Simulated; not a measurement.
# FeC2N2: from a guess to a relaxed structure, part 3 of 3

Where does this trial cell of FeC2N2 go when cell and atoms are let free?

DFT PBE, scalar-relativistic, plane waves, PAW. The steps go on from the part before.

## 4. Full relaxation

The end of the coarse run is made exact in the group found at a tolerance of 0.06 Å and reduced to its primitive cell.

The input, input.yaml:

```yaml
crystal:
  lattice:
    - [5.863414077, 0.0, 0.0]
    - [0.0, 5.863414077, 0.0]
    - [0.0, 0.0, 5.863414077]
  atoms:
    - { symbol: Fe, position: [0.0, 0.0, 0.0], spin: 3.33 }
    - { symbol: Fe, position: [0.5, 0.5, 0.5], spin: 3.33 }
    - { symbol: C, position: [0.1938909241, 0.1938909241, 0.1938909241] }
    - { symbol: C, position: [0.1938909241, 0.8061090759, 0.8061090759] }
    - { symbol: C, position: [0.8061090759, 0.1938909241, 0.8061090759] }
    - { symbol: C, position: [0.8061090759, 0.8061090759, 0.1938909241] }
    - { symbol: "N", position: [0.3095418237, 0.3095418237, 0.3095418237] }
    - { symbol: "N", position: [0.3095418237, 0.6904581763, 0.6904581763] }
    - { symbol: "N", position: [0.6904581763, 0.3095418237, 0.6904581763] }
    - { symbol: "N", position: [0.6904581763, 0.6904581763, 0.3095418237] }
basis:
  ecutwfc: 420
kpoints:
  mp_grid: { grid: [6, 6, 6] }
hamiltonian:
  xc: pbe
scf:
  occupations: { method: gaussian, width: 0.01 }
output:
  forces: true
  stress: true
  eigenvalues: true
  populations: true
magnetization:
  spin_polarized: true
relax:
  adjacent_minimum: "off"
  f_tol: 0.01
  max_steps: 80
  cell: { stress_tol: 0.05 }
```

Started as:

```
dft run input.yaml --threads 1 --pin off --max-ram 2560MiB --backend cpu --events-out ev --progress --plain --runs-dir out
```

The program printed:

```text
Warning: RAYON_NUM_THREADS=1 ignored (pool sized by the plan → 1); use --threads N
Engine: dft, x86_64-unknown-linux-gnu
Pseudopotentials: kind: paw
Pseudopotential: Fe, paw, valence charge 16, recommended cutoff 420 eV (normal), Fe.paw
Pseudopotential: C, paw, valence charge 4, recommended cutoff 420 eV (normal), C.paw
Pseudopotential: N, paw, valence charge 5, recommended cutoff 420 eV (normal), N.paw
Functional definition: PBE
  parameter kappa = 0.804
  parameter beta = 0.06672455060314922
  exchange = pbe_x(kappa = kappa, mu = beta*pi^2/3)
  correlation = pbe_c(beta = beta)
Crystal: 10 atoms, lattice volume = 201.582 Å³
Basis set: ecut = 420 eV, 3887 PW (Γ), exchange–correlation on 80×80×80 points (8 copies of the dense FFT grid, shifted against one another)
Bands: 48, of which v1, the nominal top of the filled ones, is band 34 counted from 1 (33 counted from 0)
Symmetry: 24 space group operations
Space group: P-43m (ITA 215), of the structure as read, at distance tolerance 5.9e-5 Å
Magnetic group: BNS 215.70 (UNI 1572), of the structure as read, at distance tolerance 5.9e-5 Å
k-points: 20 of 216 (time reversal used)
Non-local potential: Fe, projectors of the file, l = 0: 3, l = 1: 2, l = 2: 3, l = 3: 1
Non-local potential: C, projectors of the file, l = 0: 2, l = 1: 2, l = 2: 1
Non-local potential: N, projectors of the file, l = 0: 2, l = 1: 2, l = 2: 1
PAW form: soft (Blöchl's): semilocal exchange-correlation on the pseudo side does not see the compensation charge
PAW one-centre angular grid: Fe, 590 points (default); XC on 64 Gauss nodes
PAW one-centre angular grid: C, 110 points (default); XC on 64 Gauss nodes
PAW one-centre angular grid: N, 110 points (default); XC on 64 Gauss nodes
Initial density: superposition of atomic densities (chi_scale 0.1, normalization cell, long waves kept (reshape's long-wave potential 0.13 eV rms))
Starting moments: Σ|m| = 6.66 μB on 2 of 10 sites
Initial wavefunctions: pseudopotential atomic-orbital guess
Functional: x = pbe(κ = 0.804, μ = 0.2195149727645171), c = pbe(β = 0.06672455060314922)
SCF iter   1: F=—  HF=-11500.391973 eV  |F-HF|=—  |Δ(HF+E_count)|=         —  Δρ=6.43e-2 (↑6.43e-2 ↓4.72e-2)  dr2=1.90e1  dr2_m=1.42e0  M=8.000 μB ∫|m|=8.001 μB  β_m=0.30  ethr=3.10e-3  ⟨swp⟩=6.8  Hψ=8063  notcnv=0
Mixer restart at iter 1: flushing history
preconditioner: auto → Resta (q_TF=auto, 2.276 Å⁻¹)  ε∞=4.2  [insulator: Δε(μ)=0.021 eV  Ē_g=10.600 eV  σ=0.010 eV  W_gap=0.55  n_scr=32 (ndim 8)  ℏωp=18.9 eV  f_vac=0.215  D(μ)=8.11/eV (n_scr^D=80)  ε∞_Penn≈4.2]
spin=Collinear: Resta preconditioning applied to the charge; magnetization (m = ρ↑ − ρ↓) channel mixes plain (no charge-response kernel on spin).
SCF iter   2: F=—  HF=-11498.369364 eV  |F-HF|=—  |Δ(HF+E_count)|=    2.02e0  Δρ=3.56e-2 (↑3.56e-2 ↓3.07e-2)  dr2=6.35e0  dr2_m=4.79e-1  M=8.000 μB ∫|m|=8.001 μB  β_m=0.45  ethr=3.10e-3  ⟨swp⟩=3.0  Hψ=4526  notcnv=0  defer=236
SCF iter   3: F=—  HF=-11496.744209 eV  |F-HF|=—  |Δ(HF+E_count)|=    1.63e0  Δρ=1.64e-2 (↑1.29e-2 ↓1.64e-2)  dr2=1.97e0  dr2_m=6.89e-2  M=8.000 μB ∫|m|=8.004 μB  β_m=0.45  ethr=3.10e-3  ⟨swp⟩=2.7  Hψ=3685  notcnv=0  defer=233
SCF iter   4: F=—  HF=-11496.442745 eV  |F-HF|=—  |Δ(HF+E_count)|=   3.01e-1  Δρ=5.90e-3 (↑5.90e-3 ↓5.42e-3)  dr2=2.56e-1  dr2_m=6.28e-3  M=8.000 μB ∫|m|=8.007 μB  β_m=0.52  ethr=2.90e-3  ⟨swp⟩=2.9  Hψ=3219  notcnv=0  defer=233
SCF iter   5: F=—  HF=-11496.446237 eV  |F-HF|=—  |Δ(HF+E_count)|=         —  Δρ=4.26e-3 (↑4.26e-3 ↓2.82e-3)  dr2=7.05e-2  dr2_m=2.53e-3  M=8.000 μB ∫|m|=8.008 μB  β_m=0.52  ethr=3.77e-4  ⟨swp⟩=3.2  Hψ=3334  notcnv=0  defer=232
Mixer restart at iter 5: flushing history
SCF iter   6: F=—  HF=-11496.453943 eV  |F-HF|=—  |Δ(HF+E_count)|=   7.71e-3  Δρ=2.22e-3 (↑1.27e-3 ↓2.22e-3)  dr2=3.46e-2  dr2_m=1.04e-3  M=8.000 μB ∫|m|=8.008 μB  β_m=0.54  ethr=1.04e-4  ⟨swp⟩=2.5  Hψ=3617  notcnv=0  defer=232
SCF iter   7: F=—  HF=-11496.458714 eV  |F-HF|=—  |Δ(HF+E_count)|=   4.77e-3  Δρ=1.59e-3 (↑1.33e-3 ↓1.59e-3)  dr2=1.69e-2  dr2_m=2.13e-4  M=8.000 μB ∫|m|=8.009 μB  β_m=0.57  ethr=5.08e-5  ⟨swp⟩=3.0  Hψ=3658  notcnv=0  defer=232
SCF iter   8: F=—  HF=-11496.463655 eV  |F-HF|=—  |Δ(HF+E_count)|=   4.94e-3  Δρ=8.90e-4 (↑5.06e-4 ↓8.90e-4)  dr2=3.92e-3  dr2_m=1.15e-4  M=8.000 μB ∫|m|=8.009 μB  β_m=0.53  ethr=2.48e-5  ⟨swp⟩=2.4  Hψ=3305  notcnv=0  defer=232
SCF iter   9: F=—  HF=-11496.464674 eV  |F-HF|=—  |Δ(HF+E_count)|=   1.02e-3  Δρ=4.85e-4 (↑4.85e-4 ↓2.95e-4)  dr2=7.07e-4  dr2_m=6.69e-5  M=8.000 μB ∫|m|=8.009 μB  β_m=0.55  ethr=5.76e-6  ⟨swp⟩=2.2  Hψ=3592  notcnv=0  defer=232
SCF iter  10: F=—  HF=-11496.464909 eV  |F-HF|=—  |Δ(HF+E_count)|=   2.35e-4  Δρ=1.87e-4 (↑1.87e-4 ↓1.24e-4)  dr2=1.41e-4  dr2_m=9.43e-6  M=8.000 μB ∫|m|=8.009 μB  β_m=0.72  ethr=1.04e-6  ⟨swp⟩=2.1  Hψ=2546  notcnv=0  defer=232
SCF iter  11: F=—  HF=-11496.465000 eV  |F-HF|=—  |Δ(HF+E_count)|=   9.09e-5  Δρ=5.05e-5 (↑5.05e-5 ↓3.80e-5)  dr2=1.04e-5  dr2_m=8.69e-7  M=8.000 μB ∫|m|=8.009 μB  β_m=0.72  ethr=2.07e-7  ⟨swp⟩=2.0  Hψ=2868  notcnv=0  defer=232
SCF iter  12: F=—  HF=-11496.465016 eV  |F-HF|=—  |Δ(HF+E_count)|=   1.64e-5  Δρ=3.22e-5 (↑7.07e-6 ↓3.22e-5)  dr2=3.32e-6  dr2_m=4.00e-7  M=8.000 μB ∫|m|=8.009 μB  β_m=0.86  ethr=1.53e-8  ⟨swp⟩=2.0  Hψ=3240  notcnv=0  defer=232
SCF iter  13: F=—  HF=-11506.940766 eV  |F-HF|=—  |Δ(HF+E_count)|=         —  Δρ=2.05e-1 (↑2.05e-1 ↓1.97e-1)  dr2=9.05e-2  dr2_m=7.48e1  M=-0.527 μB ∫|m|=6.770 μB  β_m=1.00  ethr=4.88e-9  ⟨swp⟩=1.6  Hψ=2201  notcnv=0  defer=232
Mixer restart at iter 13: flushing history
SCF iter  14: F=—  HF=-11496.484668 eV  |F-HF|=—  |Δ(HF+E_count)|=    1.05e1  Δρ=2.37e-2 (↑5.00e-3 ↓2.37e-2)  dr2=1.02e0  dr2_m=2.25e-1  M=-0.429 μB ∫|m|=6.985 μB  β_m=0.86  ethr=7.35e-5  ⟨swp⟩=4.5  Hψ=5589  notcnv=0  defer=232
SCF iter  15: F=—  HF=-11496.809218 eV  |F-HF|=—  |Δ(HF+E_count)|=   3.25e-1  Δρ=4.41e-2 (↑4.41e-2 ↓3.19e-2)  dr2=6.27e0  dr2_m=1.24e0  M=-2.000 μB ∫|m|=6.850 μB  β_m=0.38  ethr=7.35e-5  ⟨swp⟩=6.0  Hψ=6877  notcnv=0  defer=281  recentre
SCF iter  16: F=—  HF=-11496.316773 eV  |F-HF|=—  |Δ(HF+E_count)|=   4.92e-1  Δρ=1.32e-2 (↑4.18e-3 ↓1.32e-2)  dr2=1.37e-1  dr2_m=1.28e-1  M=-0.848 μB ∫|m|=6.922 μB  β_m=0.52  ethr=7.35e-5  ⟨swp⟩=4.4  Hψ=5783  notcnv=0  defer=322
SCF iter  17: F=—  HF=-11496.315262 eV  |F-HF|=—  |Δ(HF+E_count)|=   1.51e-3  Δρ=1.37e-2 (↑7.44e-3 ↓1.37e-2)  dr2=3.73e-1  dr2_m=1.39e-1  M=-1.519 μB ∫|m|=6.752 μB  β_m=0.34  ethr=7.35e-5  ⟨swp⟩=3.5  Hψ=4136  notcnv=0  defer=299
SCF iter  18: F=—  HF=-11496.335892 eV  |F-HF|=—  |Δ(HF+E_count)|=   2.06e-2  Δρ=1.42e-2 (↑1.42e-2 ↓9.63e-3)  dr2=4.89e-2  dr2_m=2.53e-1  M=-1.861 μB ∫|m|=6.358 μB  β_m=0.80  ethr=7.35e-5  ⟨swp⟩=3.8  Hψ=3905  notcnv=0  defer=299
SCF iter  19: F=—  HF=-11496.346051 eV  |F-HF|=—  |Δ(HF+E_count)|=         —  Δρ=1.49e-2 (↑1.49e-2 ↓7.99e-3)  dr2=1.08e-1  dr2_m=2.31e-1  M=-1.944 μB ∫|m|=6.303 μB  β_m=0.80  ethr=7.20e-5  ⟨swp⟩=3.0  Hψ=3488  notcnv=0  defer=332
Mixer restart at iter 19: flushing history
SCF iter  20: F=—  HF=-11496.355412 eV  |F-HF|=—  |Δ(HF+E_count)|=   9.36e-3  Δρ=8.01e-3 (↑8.01e-3 ↓7.51e-3)  dr2=3.96e-1  dr2_m=5.01e-3  M=-2.000 μB ∫|m|=6.409 μB  β_m=0.69  ethr=7.20e-5  ⟨swp⟩=3.8  Hψ=3857  notcnv=0  defer=332
SCF iter  21: F=—  HF=-11496.338193 eV  |F-HF|=—  |Δ(HF+E_count)|=   1.72e-2  Δρ=1.11e-2 (↑1.11e-2 ↓1.16e-3)  dr2=2.22e-1  dr2_m=6.11e-2  M=-1.999 μB ∫|m|=6.147 μB  β_m=0.61  ethr=7.20e-5  ⟨swp⟩=4.2  Hψ=4248  notcnv=0  defer=332
SCF iter  22: F=—  HF=-11496.326484 eV  |F-HF|=—  |Δ(HF+E_count)|=   1.17e-2  Δρ=3.71e-3 (↑3.71e-3 ↓2.22e-3)  dr2=4.45e-2  dr2_m=2.89e-3  M=-2.000 μB ∫|m|=6.266 μB  β_m=0.46  ethr=7.20e-5  ⟨swp⟩=3.1  Hψ=3861  notcnv=0  defer=330
SCF iter  23: F=—  HF=-11496.317209 eV  |F-HF|=—  |Δ(HF+E_count)|=         —  Δρ=6.33e-4 (↑6.33e-4 ↓5.61e-4)  dr2=1.88e-3  dr2_m=2.82e-5  M=-2.000 μB ∫|m|=6.263 μB  ethr=6.55e-5  ⟨swp⟩=2.4  Hψ=2709  notcnv=0  defer=330
Mixer restart at iter 23: flushing history
SCF iter  24: F=—  HF=-11496.465017 eV  |F-HF|=—  |Δ(HF+E_count)|=         —  Δρ=1.85e-5 (↑4.22e-6 ↓1.85e-5)  dr2=1.35e-6  dr2_m=1.14e-7  M=8.000 μB ∫|m|=8.009 μB  β_m=0.46  ethr=4.88e-9  ⟨swp⟩=4.9  Hψ=5259  notcnv=0  defer=146
SCF iter  25: F=—  HF=-11496.465017 eV  |F-HF|=—  |Δ(HF+E_count)|=   4.42e-8  Δρ=2.72e-5 (↑8.94e-6 ↓2.72e-5)  dr2=2.61e-6  dr2_m=1.83e-7  M=8.000 μB ∫|m|=8.009 μB  β_m=0.32  ethr=1.99e-9  ⟨swp⟩=2.4  Hψ=3061  notcnv=0  defer=145
SCF iter  26: F=—  HF=-11496.465017 eV  |F-HF|=—  |Δ(HF+E_count)|=   1.21e-8  Δρ=1.34e-5 (↑3.06e-6 ↓1.34e-5)  dr2=5.79e-7  dr2_m=5.72e-8  M=8.000 μB ∫|m|=8.009 μB  β_m=0.66  ethr=1.99e-9  ⟨swp⟩=1.5  Hψ=2274  notcnv=0  defer=145
SCF iter  27: F=—  HF=-11496.465017 eV  |F-HF|=—  |Δ(HF+E_count)|=   4.13e-8  Δρ=6.51e-6 (↑1.23e-6 ↓6.51e-6)  dr2=1.45e-7  dr2_m=1.45e-8  M=8.000 μB ∫|m|=8.009 μB  β_m=0.83  ethr=8.51e-10  ⟨swp⟩=1.0  Hψ=1920  notcnv=0  defer=145
SCF iter  28: F=—  HF=-11496.465017 eV  |F-HF|=—  |Δ(HF+E_count)|=   1.13e-8  Δρ=5.19e-7 (↑2.22e-7 ↓5.19e-7)  dr2=1.45e-9  dr2_m=1.00e-10  M=8.000 μB ∫|m|=8.009 μB  β_m=0.92  ethr=2.13e-10  ⟨swp⟩=1.6  Hψ=2140  notcnv=0  defer=146
SCF iter  29: F=-11496.465017 eV  HF=-11496.465017 eV  |F-HF|=8.96e-8  |Δ(HF+E_count)|=   3.98e-9  Δρ=5.34e-6 (↑6.73e-7 ↓5.34e-6)  dr2=9.66e-8  dr2_m=1.09e-8  M=8.000 μB ∫|m|=8.009 μB  ethr=2.13e-12  ⟨swp⟩=8.2  Hψ=7402  notcnv=0
SCF 1 converged in 29 iterations: F = -11496.465017 eV  dr2 = 9.66e-8
relax step   1: F+E_penalty+E_count = -11496.46501654 eV  Δ(F+E_penalty+E_count) = +0.000e0 eV  max|allowed force component| = 3.885e-2 eV/Å  Δτ_max = 0.0000 Å  P = +0.244 GPa  Ω = 201.582 Å³  (29 SCF iters, dr2 threshold 1.00e-7 eV, accepted)
[... 17 lines left out ...]
relax step   2: F+E_penalty+E_count = -11496.46513694 eV  Δ(F+E_penalty+E_count) = -1.204e-4 eV  max|allowed force component| = 3.144e-2 eV/Å  Δτ_max = 0.0019 Å  P = +0.112 GPa  Ω = 202.039 Å³  energy of the carried Pulay correction = -8.578e-4 eV  (8 SCF iters, dr2 threshold 1.48e-7 eV, accepted)
[... 13 lines left out ...]
relax step   3: F+E_penalty+E_count = -11496.46458087 eV  Δ(F+E_penalty+E_count) = +5.561e-4 eV  max|allowed force component| = 3.321e-3 eV/Å  Δτ_max = 0.0024 Å  P = +0.002 GPa  Ω = 202.559 Å³  energy of the carried Pulay correction = -1.834e-3 eV  (8 SCF iters, dr2 threshold 6.18e-8 eV, accepted)
[... 31 lines left out ...]
relax step   4: F+E_penalty+E_count = -11496.46680250 eV  Δ(F+E_penalty+E_count) = -2.222e-3 eV  max|allowed force component| = 3.433e-3 eV/Å  Δτ_max = 0.0000 Å  P = +0.016 GPa  Ω = 202.559 Å³  stress off target by 1.62e-2 GPa  SCF on the basis re-selected at this cell (its energy is not comparable with the rows above)  (22 SCF iters)
basis re-selected at this cell: Δ(F+E_penalty+E_count) = -2.222e-3 eV, ΔP = +0.014 GPa vs the last step (what re-selecting the basis moved, of the pressure what is left beyond the Pulay correction that the steps carried, after the strain that the cell walked since its last selection, with what the two solves' SCF thresholds leave and, on support functions, any second-order correction that the steps lacked; it is no measure of the basis error at this ecutwfc). This SCF's stress stands 1.62e-2 GPa from its target on what of the cell is left free (relax.cell.stress_tol is 5.00e-2 GPa) and its largest allowed force component is 3.43e-3 eV/Å (relax.f_tol is 1.00e-2 eV/Å): within both
SCF converged after 22 iterations
Magnetization: 8.0000 μB (38.0000 up, 30.0000 down)
Absolute magnetization: 8.0090 μB (∫|ρ↑−ρ↓|, with the PAW one-centre terms)
Spin contamination: 0.0660 ħ² per cell (⟨S²⟩ above its minimum at these occupations)
Per-site moments (μB) at R_I (Å): [(2.8101022719299618, 0.8125589569198575), (3.253310261143986, 0.8009226477610247), (0.019557703037611018, 0.48451801454717275), (0.019557703037610973, 0.484518014547173), (0.019557703037610962, 0.484518014547173), (0.01955770303761098, 0.484518014547173), (0.05142486758699834, 0.48451801454717275), (0.05142486758699828, 0.484518014547173), (0.051424867586998324, 0.484518014547173), (0.05142486758699835, 0.484518014547173)]
Free energy (F): -11496.466802 eV
Harris-Foulkes:  -11496.466802 eV  (|F-HF|=6.73e-11)
Internal energy: -11496.466802 eV  (E = F + TS)
E sigma→0 (E₀):  -11496.466802 eV
Fermi energy:    1.087080 eV
--- Per-component energies (eV) ---
  E_band       = -1241.606504
  E_kinetic    = 1534.960721
  E_local      = -10509.046365  (includes V_loc(G=0)·N_el)
  E_nonlocal   = 747.943746
  E_hartree    = 4251.638080
  E_xc         = -648.571399
  E_vxc        = -819.428025  (∫ρ·V_xc dr)
  E_paw        = -3639.369810  (= ΣΔE_a)
  E_vpaw       = -699.314950  (= ΣTr[D̂ρ^β])
  E_aug_tail   = 0.002276  (compensation charges beyond the density's cutoff)
  E_ewald      = -3234.024053
  E_smearing   = -0.000000  (= −TS)
  E_closure    = 0.000000  (closes the sum)
  Σ components = -11496.466802   (vs F -11496.466802, Δ=0.00e0)
--- Forces (eV/Å), atoms counted from 1 ---
  atom   1  Fe    -0.00000000     0.00000000     0.00000000
  atom   2  Fe    -0.00000000     0.00000000    -0.00000000
  atom   3  C      0.00343337     0.00343337     0.00343337
  atom   4  C      0.00343337    -0.00343337    -0.00343337
  atom   5  C     -0.00343337     0.00343337    -0.00343337
  atom   6  C     -0.00343337    -0.00343337     0.00343337
  atom   7  N     -0.00251490    -0.00251490    -0.00251490
  atom   8  N     -0.00251490     0.00251490     0.00251490
  atom   9  N      0.00251490    -0.00251490     0.00251490
  atom  10  N      0.00251490     0.00251490    -0.00251490
  max |Σ_I F_I| component: 1.13e-17 eV/Å
--- Stress (GPa, compression-positive) ---
        0.016230       0.000000      -0.000000
       -0.000000       0.016230       0.000000
       -0.000000       0.000000       0.016230
  P = ⅓ Tr σ = 0.0162 GPa (0.162 kbar)
--- Band table (eV; the first three rows and the last of 40) ---
  k-point 0 ↑: bands = ["-88.7344", "-87.8384", "-54.7544", "-54.7544", "-54.7544", "-53.8599", "-53.8599", "-53.8599", "-16.7145", "-16.5774", "-16.5774", "-16.5774", "-7.3696", "-6.4998", "-6.4998", "-6.4998", "-5.0216", "-4.0698", "-4.0698", "-4.0698", "-3.7960", "-3.7960", "-3.0478", "-3.0478", "-3.0478", "-2.5116", "-2.5116", "-2.5116", "-1.9311", "-1.9311", "-0.7649", "-0.7649", "-0.7006", "-0.7006", "-0.7006", "-0.1146", "-0.1146", "-0.1146", "4.9848", "4.9848", "4.9848", "5.5975", "5.5975", "6.3277", "6.3844", "6.3844", "6.3844", "9.8478"]
[... 3 lines left out ...]
--- Relaxed structure (3 steps of the walk, 3 accepted, 1 SCFs on fresh bases) ---
  F+E_penalty+E_count = -11496.46680250 eV   max|allowed force component| = 3.433e-3 eV/Å   (the final SCF, on the basis selected at the relaxed cell)
  cell:  # Å, volume = 202.5594 Å³
    - [5.872875854162667, 9.629649721936178e-35, -4.493836536903551e-34]
    - [3.209883240645393e-35, 5.872875854162667, -3.209883240645393e-35]
    - [-1.9259299443872354e-34, -3.209883240645393e-35, 5.872875854162667]
  atoms:
    - { symbol: Fe, position: [-7.396388235573759e-21, -1.479277647114748e-20, -1.4792776471147458e-20] }
    - { symbol: Fe, position: [0.49999999999999994, 0.49999999999999994, 0.49999999999999994] }
    - { symbol: C, position: [0.1936508828392526, 0.1936508828392526, 0.1936508828392526] }
    - { symbol: C, position: [0.1936508828392526, 0.8063491171607473, 0.8063491171607473] }
    - { symbol: C, position: [0.8063491171607473, 0.1936508828392526, 0.8063491171607473] }
    - { symbol: C, position: [0.8063491171607473, 0.8063491171607473, 0.1936508828392526] }
    - { symbol: N, position: [0.3091223085980065, 0.3091223085980065, 0.3091223085980065] }
    - { symbol: N, position: [0.3091223085980065, 0.6908776914019933, 0.6908776914019933] }
    - { symbol: N, position: [0.6908776914019933, 0.3091223085980065, 0.6908776914019933] }
    - { symbol: N, position: [0.6908776914019933, 0.6908776914019933, 0.3091223085980065] }
--- Löwdin populations: 10 sites ---
  site symbol       q [e]    m [muB]
     0     Fe     14.9795     3.1312
     1     Fe     14.7446     3.5653
     2      C      4.1163     0.1260
     3      C      4.1163     0.1260
     4      C      4.1163     0.1260
     5      C      4.1163     0.1260
     6      N      5.2982     0.1613
     7      N      5.2982     0.1613
     8      N      5.2982     0.1613
     9      N      5.2982     0.1613
  spilling = 0.009086 (of n_electrons = 68.000000)
```

Run time: 95 s. Hardware: 1 thread of AMD EPYC 9R45 (Zen 5), shared host; peak memory 0.77 GiB.

Step by step:

```
step  energy from step 1 (eV/cell)  largest force component (eV/Å)  pressure (GPa)  volume (Å³)
   1                        0.0000                          0.0389            0.24       201.58
   2                       -0.0001                          0.0314            0.11       202.04
   3                        0.0004                          0.0033            0.00       202.56
   4                       -0.0018                          0.0034            0.02       202.56
```

Step 1 is the start. Step 4 repeats the geometry before it on a plane-wave basis chosen anew for that cell, so its energy need not be comparable with the rows above.

|  | before | after | change |
| --- | --- | --- | --- |
| a (Å) | 5.863 | 5.873 | +0.2 % |
| b (Å) | 5.863 | 5.873 | +0.2 % |
| c (Å) | 5.863 | 5.873 | +0.2 % |
| volume (Å³/atom) | 20.16 | 20.26 | +0.5 % |
| shortest distance (Å) | 1.175 | 1.175 | 0.0 % |
| space group (0.01 Å) | P-43m | P-43m | same |

The run keeps the 24 symmetry operations of the start, so it could not have lowered the symmetry.

Per atom:

| atom | moment in the atom's sphere (μB) | Löwdin electrons |
| --- | --- | --- |
| Fe1 | 2.81 | 14.98 |
| Fe2 | 3.25 | 14.74 |
| C3 | 0.02 | 4.12 |
| C4 | 0.02 | 4.12 |
| C5 | 0.02 | 4.12 |
| C6 | 0.02 | 4.12 |
| N7 | 0.05 | 5.30 |
| N8 | 0.05 | 5.30 |
| N9 | 0.05 | 5.30 |
| N10 | 0.05 | 5.30 |

The Löwdin counts miss 0.62 of the 68 electrons, which the atomic orbitals do not span, so they are no charges.

## 5. Results

What follows sums up all 3 parts. Changes of volume or cell count from the first structure of part 1.

| quantity | value |
| --- | --- |
| symmetry at the end (tolerance 0.02 Å) | space group P-43m (No. 215) |
| conventional cell | a = 5.873 Å, b = 5.873 Å, c = 5.873 Å, α = 90.00°, β = 90.00°, γ = 90.00° |
| volume | 20.26 Å³/atom |
| energy over the elements (uncorrected; H, N, O, F and Cl as molecules) | +0.43 eV/atom |
| gap on the mesh | 0.07 eV |
| total moment | 8.00 μB/cell |

**Reading.** The space group P-43m (No. 215) is kept, and the volume per atom shrinks by 3.0 % from the first guess. The formation energy is positive, so the separate elements lie lower. No finished test with a distortion of lower symmetry is shown, so the end may be a saddle point. 
